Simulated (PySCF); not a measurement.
# CH9AsBP: the cost of one run

Programs: PySCF 2.14.0, with routines of our own; each step states its level. All values are computed. Atoms count from 0.

### 1 The starting structure

13 atoms, charge 0, multiplicity 1; geometry from: GFN2-xTB.

### 2 Optimising the geometry at PBE0-D3(BJ)/def2-SVP

Job settings and geometry (Å):

```
{"job": {"xc": "PBE0", "basis": "def2-SVP", "d3": "d3bj", "grid": 1, "maxiter": 30, "shake": 0.01, "kind": "geom"}, "charge": 0, "multiplicity": 1}
C     -0.804080     1.541680    -0.067910
B     -1.438900     0.361390     0.729650
P     -0.886310    -1.378360     0.365340
As     2.199950    -0.471460     0.016650
H     -0.056520     2.022100     0.542370
H     -1.550450     2.358800    -0.284590
H     -0.334080     1.280100    -1.008410
H     -2.115680     0.570990     1.646960
H     -0.955000    -1.365790    -0.989400
H     -2.037150    -2.093590     0.578710
H      3.591680    -0.189960    -0.338430
H      1.896640    -0.759830    -1.413550
H      2.495720    -1.892960     0.212290
```

Run with:

```sh
OMP_NUM_THREADS=1 python heavy_run.py task.json out
```

This one command runs all jobs of the session in turn.

**Question.** How long does this first job take on 1 thread of Arm Neoverse V1, shared host, and how much memory does it need?

About 81 s, with a peak of 0.51 GiB.
